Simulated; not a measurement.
# TePtS3: a trial structure relaxed, part 3 of 3

The task: take a trial cell of TePtS3 to zero force and stress.

DFT PBE, scalar-relativistic, plane waves, PAW. The steps go on from the part before.

### Step 5. Spin check on a coarse mesh

File input.yaml:

```yaml
crystal:
  lattice:
    - [2.2542686169, -4.986094458, 0.0]
    - [2.2542686169, 4.986094458, 0.0]
    - [0.0, 0.0, 5.6374088043]
  atoms:
    - { symbol: Te, position: [0.5, 0.5, 0.0] }
    - { symbol: Pt, position: [0.0, 0.0, 0.5], spin: 1.0 }
    - { symbol: S, position: [0.5, 0.0, 0.0] }
    - { symbol: S, position: [0.0, 0.5, 0.0] }
    - { symbol: S, position: [0.5, 0.5, 0.5] }
basis:
  ecutwfc: 420
kpoints:
  mp_grid: { grid: [4, 4, 4] }
hamiltonian:
  xc: pbe
scf:
  occupations: { method: gaussian, width: 0.1 }
  lower_state_search: "off"
output:
  forces: true
  stress: true
  eigenvalues: true
  populations: true
magnetization:
  spin_polarized: true
```

The run is started by

```sh
$ dft run input.yaml --threads 1 --pin off --max-ram 2560MiB --backend cpu --events-out ev --progress --plain --runs-dir out
```

What it wrote, cut to the lines that bear on the results:

```text
[...]
SCF converged after 17 iterations
Magnetization: 0.0000 μB (26.0000 up, 26.0000 down)
Absolute magnetization: 0.0000 μB (∫|ρ↑−ρ↓|, with the PAW one-centre terms)
Spin contamination: 0.0000 ħ² per cell (⟨S²⟩ above its minimum at these occupations)
[...]
        0.000000       0.116170       0.000000
        0.000000       0.000000      -0.016639
  P = ⅓ Tr σ = 0.0388 GPa (0.388 kbar)
--- Band table (eV; the first three rows and the last of 42) ---
[...]
--- Löwdin populations: 5 sites ---
  site symbol       q [e]    m [muB]
     0     Te     15.3460     0.0000
     1     Pt     17.8552     0.0000
     2      S      6.0909    -0.0000
     3      S      6.0909    -0.0000
     4      S      6.2273     0.0000
  spilling = 0.007495 (of n_electrons = 52.000000)
```

Run time: 20 s. Hardware: 1 thread of Arm Neoverse V2, shared host; peak memory 0.47 GiB.

Per atom:

| atom | Löwdin electrons |
| --- | --- |
| Te1 | 15.35 |
| Pt2 | 17.86 |
| S3 | 6.09 |
| S4 | 6.09 |
| S5 | 6.23 |

The Löwdin counts miss 0.39 of the 52 electrons, which the atomic orbitals do not span, so they are no charges.

The same cell is solved with trial moments on Pt. The largest site moment that stays is 0.00 μB and the cell's total 0.00 μB. The workflow keeps spin only above 0.25 μB on a site, so the next run goes without spin.

### Step 6. Final relaxation

The end of the coarse run is made exact in the group found at a tolerance of 0.06 Å and reduced to its primitive cell.

File input.yaml:

```yaml
crystal:
  lattice:
    - [2.2542686169, -4.986094458, 0.0]
    - [2.2542686169, 4.986094458, 0.0]
    - [0.0, 0.0, 5.6374088043]
  atoms:
    - { symbol: Te, position: [0.5, 0.5, 0.0] }
    - { symbol: Pt, position: [0.0, 0.0, 0.5] }
    - { symbol: S, position: [0.5, 0.0, 0.0] }
    - { symbol: S, position: [0.0, 0.5, 0.0] }
    - { symbol: S, position: [0.5, 0.5, 0.5] }
basis:
  ecutwfc: 420
kpoints:
  mp_grid: { grid: [10, 10, 8] }
hamiltonian:
  xc: pbe
scf:
  occupations: { method: gaussian, width: 0.1 }
output:
  forces: true
  stress: true
  eigenvalues: true
  write_density: true
  write_potential: true
  elf: true
  volumetric_format: npy
relax:
  adjacent_minimum: "off"
  f_tol: 0.01
  max_steps: 80
  cell: { stress_tol: 0.05 }
```

The run is started by

```sh
$ dft run input.yaml --threads 1 --pin off --max-ram 2560MiB --backend cpu --events-out ev --progress --plain --runs-dir out
```

What it wrote:

```text
Warning: RAYON_NUM_THREADS=1 ignored (pool sized by the plan → 1); use --threads N
[... 10 set-up lines as earlier in the session ...]
Crystal: 5 atoms, lattice volume = 126.729 Å³
Basis set: ecut = 420 eV, 2481 PW (Γ), exchange–correlation on 80×80×80 points (8 copies of the dense FFT grid, shifted against one another)
Bands: 32, of which v1, the nominal top of the filled ones, is band 26 counted from 1 (25 counted from 0)
[... 1 set-up line as earlier in the session ...]
Space group: Cmmm (ITA 65), of the structure as read, at distance tolerance 5.0e-5 Å
k-points: 155 of 800
[... 10 set-up lines as earlier in the session ...]
SCF iter   1: F=—  HF=-22206.598766 eV  |F-HF|=—  |Δ(HF+E_count)|=         —  Δρ=8.66e-3  dr2=9.84e-2  ethr=1.77e-3  ⟨swp⟩=6.8  Hψ=22238  notcnv=0
preconditioner: auto → LDOS  [metal: Δε(μ)=0.007 eV  Ē_g=8.042 eV  σ=0.100 eV  W_gap=0.04  n_scr=26 (ndim 8)  ℏωp=19.2 eV  f_vac=0.087  D(μ)=2.91/eV (n_scr^D=20)  β→1.0]
SCF iter   2: F=—  HF=-22206.588345 eV  |F-HF|=—  |Δ(HF+E_count)|=   1.04e-2  Δρ=5.23e-3  dr2=4.58e-2  ethr=1.89e-4  ⟨swp⟩=2.0  Hψ=10610  notcnv=0  defer=140
SCF iter   3: F=—  HF=-22206.578952 eV  |F-HF|=—  |Δ(HF+E_count)|=   9.39e-3  Δρ=8.09e-4  dr2=1.05e-3  ethr=8.80e-5  ⟨swp⟩=2.0  Hψ=6632  notcnv=0  defer=140
SCF iter   4: F=—  HF=-22206.578850 eV  |F-HF|=—  |Δ(HF+E_count)|=   1.03e-4  Δρ=2.01e-4  dr2=6.49e-5  ethr=2.02e-6  ⟨swp⟩=2.0  Hψ=8446  notcnv=0  defer=140
SCF iter   5: F=—  HF=-22206.578952 eV  |F-HF|=—  |Δ(HF+E_count)|=   1.02e-4  Δρ=4.01e-5  dr2=1.65e-6  ethr=1.25e-7  ⟨swp⟩=2.0  Hψ=6394  notcnv=0  defer=139
SCF iter   6: F=-22206.578953 eV  HF=-22206.578953 eV  |F-HF|=5.31e-8  |Δ(HF+E_count)|=   8.88e-7  Δρ=8.10e-6  dr2=8.27e-8  ethr=1.92e-10  ⟨swp⟩=11.2  Hψ=38526  notcnv=0
SCF 1 converged in 6 iterations: F = -22206.578953 eV  dr2 = 8.27e-8
relax step   1: F+E_penalty+E_count = -22206.57895271 eV  Δ(F+E_penalty+E_count) = +0.000e0 eV  max|allowed force component| = 1.578e-30 eV/Å  Δτ_max = 0.0000 Å  P = -0.102 GPa  Ω = 126.729 Å³  (6 SCF iters, dr2 threshold 1.00e-7 eV, accepted)
Crystal: 5 atoms, lattice volume = 131.060 Å³
Basis set: ecut = 420 eV, 2581 PW (Γ), exchange–correlation on 80×80×80 points (8 copies of the dense FFT grid, shifted against one another)
[... 2 set-up lines as earlier in the session ...]
iter 1 solved again at ethr=3.78e-5 eV; its pass at ethr=3.10e-3 eV (dr2=1.97e-2 eV) is discarded
SCF iter   1: F=—  HF=-22206.637279 eV  |F-HF|=—  |Δ(HF+E_count)|=         —  Δρ=2.97e-3  dr2=2.03e-2  ethr=3.78e-5  ⟨swp⟩=2.1  Hψ=27650  notcnv=0
preconditioner: auto → LDOS  [metal: Δε(μ)=0.001 eV  Ē_g=7.961 eV  σ=0.100 eV  W_gap=0.01  n_scr=26 (ndim 8)  ℏωp=18.9 eV  f_vac=0.094  D(μ)=2.59/eV (n_scr^D=20)  β→1.0]
SCF iter   2: F=—  HF=-22206.632901 eV  |F-HF|=—  |Δ(HF+E_count)|=   4.38e-3  Δρ=7.17e-4  dr2=1.21e-3  ethr=3.78e-5  ⟨swp⟩=2.3  Hψ=7382  notcnv=0
SCF iter   3: F=—  HF=-22206.632747 eV  |F-HF|=—  |Δ(HF+E_count)|=   1.55e-4  Δρ=3.16e-4  dr2=1.18e-4  ethr=2.34e-6  ⟨swp⟩=2.1  Hψ=7553  notcnv=0
SCF iter   4: F=—  HF=-22206.632840 eV  |F-HF|=—  |Δ(HF+E_count)|=   9.35e-5  Δρ=1.32e-4  dr2=4.27e-5  ethr=2.26e-7  ⟨swp⟩=2.0  Hψ=8836  notcnv=0
SCF iter   5: F=—  HF=-22206.632835 eV  |F-HF|=—  |Δ(HF+E_count)|=   4.79e-6  Δρ=3.71e-5  dr2=3.54e-6  ethr=8.22e-8  ⟨swp⟩=2.0  Hψ=5627  notcnv=0
SCF iter   6: F=-22206.632835 eV  HF=-22206.632835 eV  |F-HF|=8.69e-8  |Δ(HF+E_count)|=   5.03e-7  Δρ=7.54e-6  dr2=1.30e-7  ethr=9.62e-10  ⟨swp⟩=11.5  Hψ=39240  notcnv=0
SCF 2 converged in 6 iterations: F = -22206.632835 eV  dr2 = 1.30e-7
relax step   2: F+E_penalty+E_count = -22206.63283487 eV  Δ(F+E_penalty+E_count) = -5.388e-2 eV  max|allowed force component| = 3.850e-29 eV/Å  Δτ_max = 0.0000 Å  P = -0.816 GPa  Ω = 131.060 Å³  energy of the carried Pulay correction = -4.007e-4 eV  (6 SCF iters, dr2 threshold 5.00e-7 eV, accepted)
Crystal: 5 atoms, lattice volume = 129.773 Å³
Basis set: ecut = 420 eV, 2553 PW (Γ), exchange–correlation on 80×80×80 points (8 copies of the dense FFT grid, shifted against one another)
iter 1 solved again at ethr=7.30e-6 eV; its pass at ethr=3.10e-3 eV (dr2=3.80e-3 eV) is discarded
SCF iter   1: F=—  HF=-22206.640897 eV  |F-HF|=—  |Δ(HF+E_count)|=         —  Δρ=1.74e-3  dr2=3.89e-3  ethr=7.30e-6  ⟨swp⟩=1.4  Hψ=27823  notcnv=0
preconditioner: auto → LDOS  [metal: Δε(μ)=0.012 eV  Ē_g=8.079 eV  σ=0.100 eV  W_gap=0.07  n_scr=26 (ndim 8)  ℏωp=19.0 eV  f_vac=0.095  D(μ)=2.36/eV (n_scr^D=12)  β→1.0]
SCF iter   2: F=—  HF=-22206.639913 eV  |F-HF|=—  |Δ(HF+E_count)|=   9.84e-4  Δρ=6.05e-4  dr2=5.55e-4  ethr=7.30e-6  ⟨swp⟩=2.0  Hψ=7561  notcnv=0
SCF iter   3: F=—  HF=-22206.639785 eV  |F-HF|=—  |Δ(HF+E_count)|=   1.28e-4  Δρ=1.86e-4  dr2=6.28e-5  ethr=1.07e-6  ⟨swp⟩=2.0  Hψ=8775  notcnv=0
SCF iter   4: F=—  HF=-22206.639911 eV  |F-HF|=—  |Δ(HF+E_count)|=   1.25e-4  Δρ=4.17e-5  dr2=2.99e-6  ethr=1.21e-7  ⟨swp⟩=2.0  Hψ=6504  notcnv=0
SCF iter   5: F=—  HF=-22206.639910 eV  |F-HF|=—  |Δ(HF+E_count)|=   5.24e-7  Δρ=1.92e-5  dr2=8.26e-7  ethr=9.62e-10  ⟨swp⟩=11.7  Hψ=39448  notcnv=0
SCF iter   6: F=-22206.639910 eV  HF=-22206.639910 eV  |F-HF|=1.40e-8  |Δ(HF+E_count)|=   9.86e-8  Δρ=3.23e-6  dr2=2.23e-8  ethr=9.62e-10  ⟨swp⟩=9.0  Hψ=31816  notcnv=0
SCF 3 converged in 6 iterations: F = -22206.639910 eV  dr2 = 2.23e-8
relax step   3: F+E_penalty+E_count = -22206.63990997 eV  Δ(F+E_penalty+E_count) = -7.075e-3 eV  max|allowed force component| = 4.733e-30 eV/Å  Δτ_max = 0.0000 Å  P = +0.649 GPa  Ω = 129.773 Å³  energy of the carried Pulay correction = -1.186e-4 eV  (6 SCF iters, dr2 threshold 5.00e-7 eV, accepted)
Crystal: 5 atoms, lattice volume = 130.727 Å³
Basis set: ecut = 420 eV, 2573 PW (Γ), exchange–correlation on 80×80×80 points (8 copies of the dense FFT grid, shifted against one another)
iter 1 solved again at ethr=6.72e-7 eV; its pass at ethr=3.10e-3 eV (dr2=3.50e-4 eV) is discarded
SCF iter   1: F=—  HF=-22206.643239 eV  |F-HF|=—  |Δ(HF+E_count)|=         —  Δρ=5.86e-4  dr2=4.24e-4  ethr=6.72e-7  ⟨swp⟩=3.0  Hψ=27220  notcnv=0
preconditioner: auto → LDOS  [metal: Δε(μ)=0.001 eV  Ē_g=8.028 eV  σ=0.100 eV  W_gap=0.01  n_scr=26 (ndim 8)  ℏωp=18.9 eV  f_vac=0.096  D(μ)=2.40/eV (n_scr^D=12)  β→1.0]
SCF iter   2: F=—  HF=-22206.643273 eV  |F-HF|=—  |Δ(HF+E_count)|=   3.39e-5  Δρ=2.33e-4  dr2=8.80e-5  ethr=6.72e-7  ⟨swp⟩=2.1  Hψ=8093  notcnv=0
SCF iter   3: F=—  HF=-22206.643252 eV  |F-HF|=—  |Δ(HF+E_count)|=   2.07e-5  Δρ=4.82e-5  dr2=4.15e-6  ethr=1.69e-7  ⟨swp⟩=2.0  Hψ=7935  notcnv=0
SCF iter   4: F=-22206.643252 eV  HF=-22206.643252 eV  |F-HF|=8.33e-8  |Δ(HF+E_count)|=   5.96e-7  Δρ=1.16e-5  dr2=1.83e-7  ethr=9.62e-10  ⟨swp⟩=11.5  Hψ=39052  notcnv=0
SCF 4 converged in 4 iterations: F = -22206.643252 eV  dr2 = 1.83e-7
relax step   4: F+E_penalty+E_count = -22206.64325180 eV  Δ(F+E_penalty+E_count) = -3.342e-3 eV  max|allowed force component| = 4.654e-30 eV/Å  Δτ_max = 0.0000 Å  P = -0.021 GPa  Ω = 130.727 Å³  energy of the carried Pulay correction = -2.735e-4 eV  (4 SCF iters, dr2 threshold 5.00e-7 eV, accepted)
Crystal: 5 atoms, lattice volume = 130.724 Å³
iter 1 solved again at ethr=3.70e-9 eV; its pass at ethr=3.10e-3 eV (dr2=1.93e-6 eV) is discarded
SCF iter   1: F=—  HF=-22206.643131 eV  |F-HF|=—  |Δ(HF+E_count)|=         —  Δρ=3.20e-5  dr2=1.09e-6  ethr=3.70e-9  ⟨swp⟩=3.0  Hψ=26281  notcnv=0
preconditioner: auto → LDOS  [metal: Δε(μ)=0.000 eV  Ē_g=8.029 eV  σ=0.100 eV  W_gap=0.00  n_scr=26 (ndim 8)  ℏωp=18.9 eV  f_vac=0.096  D(μ)=2.41/eV (n_scr^D=12)  β→1.0]
SCF iter   2: F=—  HF=-22206.643262 eV  |F-HF|=—  |Δ(HF+E_count)|=   1.31e-4  Δρ=1.71e-5  dr2=4.19e-7  ethr=2.10e-9  ⟨swp⟩=2.0  Hψ=8798  notcnv=0
SCF iter   3: F=—  HF=-22206.643262 eV  |F-HF|=—  |Δ(HF+E_count)|=   8.24e-8  Δρ=3.37e-6  dr2=1.49e-8  ethr=8.06e-10  ⟨swp⟩=2.0  Hψ=8754  notcnv=0
SCF iter   4: F=-22206.643262 eV  HF=-22206.643262 eV  |F-HF|=4.37e-11  |Δ(HF+E_count)|=   2.59e-9  Δρ=3.31e-7  dr2=1.58e-10  ethr=1.93e-11  ⟨swp⟩=7.5  Hψ=27098  notcnv=0
SCF 5 converged in 4 iterations: F = -22206.643262 eV  dr2 = 1.58e-10
relax step   5: F+E_penalty+E_count = -22206.64326228 eV  Δ(F+E_penalty+E_count) = -1.047e-5 eV  max|allowed force component| = 4.418e-30 eV/Å  Δτ_max = 0.0000 Å  P = -0.001 GPa  Ω = 130.724 Å³  energy of the carried Pulay correction = -2.709e-4 eV  (4 SCF iters, dr2 threshold 1.00e-8 eV, accepted)
Initial wavefunctions: pseudopotential atomic-orbital guess (no wavefunctions were taken with the density)
iter 1 solved again at ethr=3.10e-7 eV; its pass at ethr=3.10e-3 eV (dr2=1.61e-4 eV) is discarded
SCF iter   1: F=—  HF=-22206.642599 eV  |F-HF|=—  |Δ(HF+E_count)|=         —  Δρ=1.53e-4  dr2=8.46e-7  ethr=3.10e-7  ⟨swp⟩=3.7  Hψ=35521  notcnv=0
SCF iter   2: F=—  HF=-22206.643569 eV  |F-HF|=—  |Δ(HF+E_count)|=   9.70e-4  Δρ=7.65e-6  dr2=7.42e-8  ethr=1.63e-9  ⟨swp⟩=2.1  Hψ=8460  notcnv=0
SCF iter   3: F=—  HF=-22206.643569 eV  |F-HF|=—  |Δ(HF+E_count)|=   4.09e-8  Δρ=2.66e-6  dr2=8.05e-9  ethr=1.43e-10  ⟨swp⟩=2.0  Hψ=8369  notcnv=0
SCF iter   4: F=—  HF=-22206.643569 eV  |F-HF|=—  |Δ(HF+E_count)|=   3.07e-8  Δρ=4.69e-7  dr2=2.19e-10  ethr=1.55e-11  ⟨swp⟩=2.0  Hψ=8344  notcnv=0
SCF iter   5: F=-22206.643569 eV  HF=-22206.643569 eV  |F-HF|=2.91e-11  |Δ(HF+E_count)|=  8.51e-10  Δρ=1.31e-7  dr2=1.94e-11  ethr=1.00e-12  ⟨swp⟩=7.9  Hψ=26795  notcnv=0
SCF 6 converged in 5 iterations: F = -22206.643569 eV  dr2 = 1.94e-11
relax step   6: F+E_penalty+E_count = -22206.64356915 eV  Δ(F+E_penalty+E_count) = -3.069e-4 eV  max|allowed force component| = 4.733e-30 eV/Å  Δτ_max = 0.0000 Å  P = +0.001 GPa  Ω = 130.724 Å³  stress off target by 5.69e-3 GPa  SCF on the basis re-selected at this cell (its energy is not comparable with the rows above)  (5 SCF iters)
basis re-selected at this cell: Δ(F+E_penalty+E_count) = -3.069e-4 eV, ΔP = +0.002 GPa vs the last step (what re-selecting the basis moved, of the pressure what is left beyond the Pulay correction that the steps carried, after the strain that the cell walked since its last selection, with what the two solves' SCF thresholds leave and, on support functions, any second-order correction that the steps lacked; it is no measure of the basis error at this ecutwfc). This SCF's stress stands 5.69e-3 GPa from its target on what of the cell is left free (relax.cell.stress_tol is 5.00e-2 GPa) and its largest allowed force component is 4.73e-30 eV/Å (relax.f_tol is 1.00e-2 eV/Å): within both
SCF converged after 5 iterations
Free energy (F): -22206.643569 eV
Harris-Foulkes:  -22206.643569 eV  (|F-HF|=2.91e-11)
Internal energy: -22206.631545 eV  (E = F + TS)
E sigma→0 (E₀):  -22206.637557 eV
Entropy (-TS):   -0.012024 eV (-2.405 meV/atom)
Fermi energy:    6.668803 eV
--- Per-component energies (eV) ---
  E_band       = -714.792148
  E_kinetic    = 1135.381026
  E_local      = -5000.616204  (includes V_loc(G=0)·N_el)
  E_nonlocal   = -22.538365
  E_hartree    = 2260.200933
  E_xc         = -673.503434
  E_vxc        = -663.856793  (∫ρ·V_xc dr)
  E_paw        = -15917.188434  (= ΣΔE_a)
  E_vpaw       = -683.563447  (= ΣTr[D̂ρ^β])
  E_aug_tail   = 0.000023  (compensation charges beyond the density's cutoff)
  E_ewald      = -3988.367090
  E_smearing   = -0.012024  (= −TS)
  E_closure    = 0.000000  (closes the sum)
  Σ components = -22206.643569   (vs F -22206.643569, Δ=0.00e0)
--- Forces (eV/Å), atoms counted from 1 ---
  atom   1  Te     0.00000000     0.00000000     0.00000000
  atom   2  Pt     0.00000000     0.00000000     0.00000000
  atom   3  S      0.00000000     0.00000000     0.00000000
  atom   4  S      0.00000000     0.00000000     0.00000000
  atom   5  S      0.00000000     0.00000000     0.00000000
  max |Σ_I F_I| component: 7.89e-30 eV/Å
--- Stress (GPa, compression-positive) ---
       -0.005389       0.000000       0.000000
        0.000000       0.001311       0.000000
        0.000000       0.000000       0.005689
  P = ⅓ Tr σ = 0.0005 GPa (0.005 kbar)
--- Band table (eV; the first three rows and the last of 155) ---
  k-point 0: bands = ["-90.7144", "-45.5876", "-44.7520", "-44.6243", "-31.1510", "-31.1441", "-31.0802", "-31.0432", "-31.0359", "-9.1362", "-7.4869", "-3.7300", "-2.7558", "-1.3225", "0.6524", "0.7724", "2.7346", "3.3312", "3.9816", "4.2539", "4.2551", "4.2860", "4.7434", "5.2803", "5.2938", "7.1120", "7.8458", "9.2222", "9.4914", "10.2490", "11.4060", "11.5205"]
  k-point 1: bands = ["-90.7144", "-45.5876", "-44.7520", "-44.6243", "-31.1510", "-31.1441", "-31.0802", "-31.0432", "-31.0359", "-9.1263", "-7.4854", "-3.8254", "-2.7553", "-1.3205", "0.6559", "0.9811", "2.7614", "3.3227", "3.8356", "4.2152", "4.2502", "4.4073", "4.7732", "5.3022", "5.3055", "7.1141", "7.8871", "9.0873", "9.2257", "10.1989", "11.2580", "11.6720"]
  k-point 2: bands = ["-90.7144", "-45.5876", "-44.7520", "-44.6243", "-31.1510", "-31.1441", "-31.0802", "-31.0432", "-31.0359", "-9.1022", "-7.4819", "-4.0356", "-2.7541", "-1.3157", "0.6646", "1.4819", "2.8408", "3.3652", "3.5971", "4.1281", "4.2386", "4.5713", "4.8093", "5.3165", "5.3602", "7.1191", "7.9135", "8.2970", "9.2340", "10.1113", "10.6901", "12.0087"]
  k-point 154: bands = ["-90.7144", "-45.5876", "-44.7520", "-44.6243", "-31.1508", "-31.1441", "-31.0802", "-31.0432", "-31.0358", "-8.8177", "-7.4676", "-5.5035", "-2.8733", "-0.6650", "2.3119", "3.1370", "3.1392", "3.5320", "3.7225", "4.2689", "4.4795", "4.7079", "4.8425", "5.3724", "5.5679", "5.9874", "6.3648", "6.7064", "7.1044", "8.2112", "11.4947", "12.7677"]
--- Relaxed structure (5 steps of the walk, 5 accepted, 1 SCFs on fresh bases) ---
  F+E_penalty+E_count = -22206.64356915 eV   max|allowed force component| = 4.733e-30 eV/Å   (the final SCF, on the basis selected at the relaxed cell)
  cell:  # Å, volume = 130.7240 Å³
    - [2.213210236549306, -5.171108886724733, 0.0]
    - [2.213210236549306, 5.171108886724733, 0.0]
    - [0.0, 0.0, 5.711090818592794]
  atoms:
    - { symbol: Te, position: [0.5, 0.5, 0.0] }
    - { symbol: Pt, position: [-2.3494570732871293e-34, -2.3494570732871293e-34, 0.5] }
    - { symbol: S, position: [0.5, 0.0, 0.0] }
    - { symbol: S, position: [0.0, 0.5, 0.0] }
    - { symbol: S, position: [0.5, 0.5, 0.5] }
```

Run time: 3.9 min. Hardware: 1 thread of Arm Neoverse V2, shared host; peak memory 0.74 GiB.

Step by step:

```
step  E - E(step 1) (eV/cell)  largest force component (eV/Å)  pressure (GPa)  volume (Å³)
   1                   0.0000                          0.0000           -0.10       126.73
   2                  -0.0539                          0.0000           -0.82       131.06
   3                  -0.0610                          0.0000            0.65       129.77
   4                  -0.0643                          0.0000           -0.02       130.73
   5                  -0.0643                          0.0000            0.00       130.72
   6                  -0.0646                          0.0000            0.00       130.72
```

Step 1 is the start. Step 6 repeats the geometry before it on a plane-wave basis chosen anew for that cell, so its energy need not be comparable with the rows above.

Lengths and angles in the start's conventional setting:

|  | before | after | change |
| --- | --- | --- | --- |
| a (Å) | 4.509 | 4.426 | -1.8 % |
| b (Å) | 9.972 | 10.342 | +3.7 % |
| c (Å) | 5.637 | 5.711 | +1.3 % |
| volume (Å³/atom) | 25.35 | 26.14 | +3.2 % |
| shortest distance (Å) | 2.254 | 2.213 | -1.8 % |
| space group (0.01 Å) | Cmmm | Cmmm | same |

Forces and stress were held to the start's 8 operations: a distortion of lower symmetry was not tested.

Axes a, b and c in the maps are those of this run's conventional cell (a, b, c = 4.426, 10.342, 5.711 Å).

Density in a lattice plane of the grid's cell (edges 4.43 and 5.71 Å, at 0.000 of the third edge), which holds Te and Pt and S.

Ten even steps from '0' (0.00 e/Å³) to '9' (17.14 e/Å³):
```
000000025752000000
000000002220000000
000000000000000000
000000000000000000
000000000000000000
000000000000000000
100000000000000000
321000000000000012
553100000000000135
664100000000000146
553100000000000135
321000000000000012
100000000000000000
000000000000000000
000000000000000000
000000000000000000
000000000000000000
000000002220000000
000000025752000000
000000148984100000
```
Columns run along the first of these edges and rows up along the second, over one cell in 18 and 20 even steps from the bottom left corner. Atoms in the plane (fractional): Te at (0.50, 0.00), Pt at (0.00, 0.50), S at (0.50, 0.50).

ELF in the same plane.

Values, 12 rows by 10 columns:
```
0.04 0.16 0.59 0.56 0.31 0.12 0.31 0.56 0.59 0.16
0.09 0.09 0.24 0.52 0.52 0.50 0.52 0.52 0.24 0.09
0.27 0.22 0.14 0.22 0.38 0.45 0.38 0.22 0.14 0.22
0.40 0.35 0.24 0.39 0.65 0.73 0.65 0.39 0.24 0.35
0.63 0.60 0.30 0.63 0.73 0.45 0.73 0.63 0.30 0.60
0.67 0.68 0.32 0.69 0.51 0.00 0.51 0.69 0.32 0.68
0.63 0.60 0.30 0.63 0.73 0.45 0.73 0.63 0.30 0.60
0.40 0.35 0.24 0.39 0.65 0.73 0.65 0.39 0.24 0.35
0.27 0.22 0.14 0.22 0.38 0.45 0.38 0.22 0.14 0.22
0.09 0.09 0.24 0.52 0.52 0.50 0.52 0.52 0.24 0.09
0.04 0.16 0.59 0.56 0.31 0.12 0.31 0.56 0.59 0.16
0.04 0.24 0.66 0.52 0.09 0.25 0.09 0.52 0.66 0.24
```
Columns run along the first of these edges and rows up along the second, over one cell in 10 and 12 even steps from the bottom left corner. Atoms in the plane (fractional): Te at (0.50, 0.00), Pt at (0.00, 0.50), S at (0.50, 0.50).

Both are smooth fields of the valence electrons: close to the nuclei they are not physical.

The highest ELF values outside the cores: 0.91 beside S, off the lines to its neighbours, 0.8 Å from S; 0.85 in the shell around S, 0.9 Å from S; 0.67 beside Te, off the lines to its neighbours, 1.4 Å from Te.

### Step 7. What came out

This closing draws on all 3 parts. Changes of volume or cell count from the first structure of part 1.

```
                              quantity                                                                       value
symmetry at the end (tolerance 0.05 Å)                                                   space group Cmmm (No. 65)
                     conventional cell  a = 4.426 Å, b = 10.342 Å, c = 5.711 Å, α = 90.00°, β = 90.00°, γ = 90.00°
                                volume                                                               26.14 Å³/atom
              energy over the elements                                                               +0.50 eV/atom
                       gap on the mesh                                                                none (metal)
```

The space group Cmmm (No. 65) is kept, and the volume per atom grows by 22.2 % from the first guess. With a positive formation energy it can't be a ground state. No finished test with a distortion of lower symmetry is shown, so the end may be a saddle point. Spin-orbit coupling is left out for Pt, Te. Other magnetic orders were not searched.
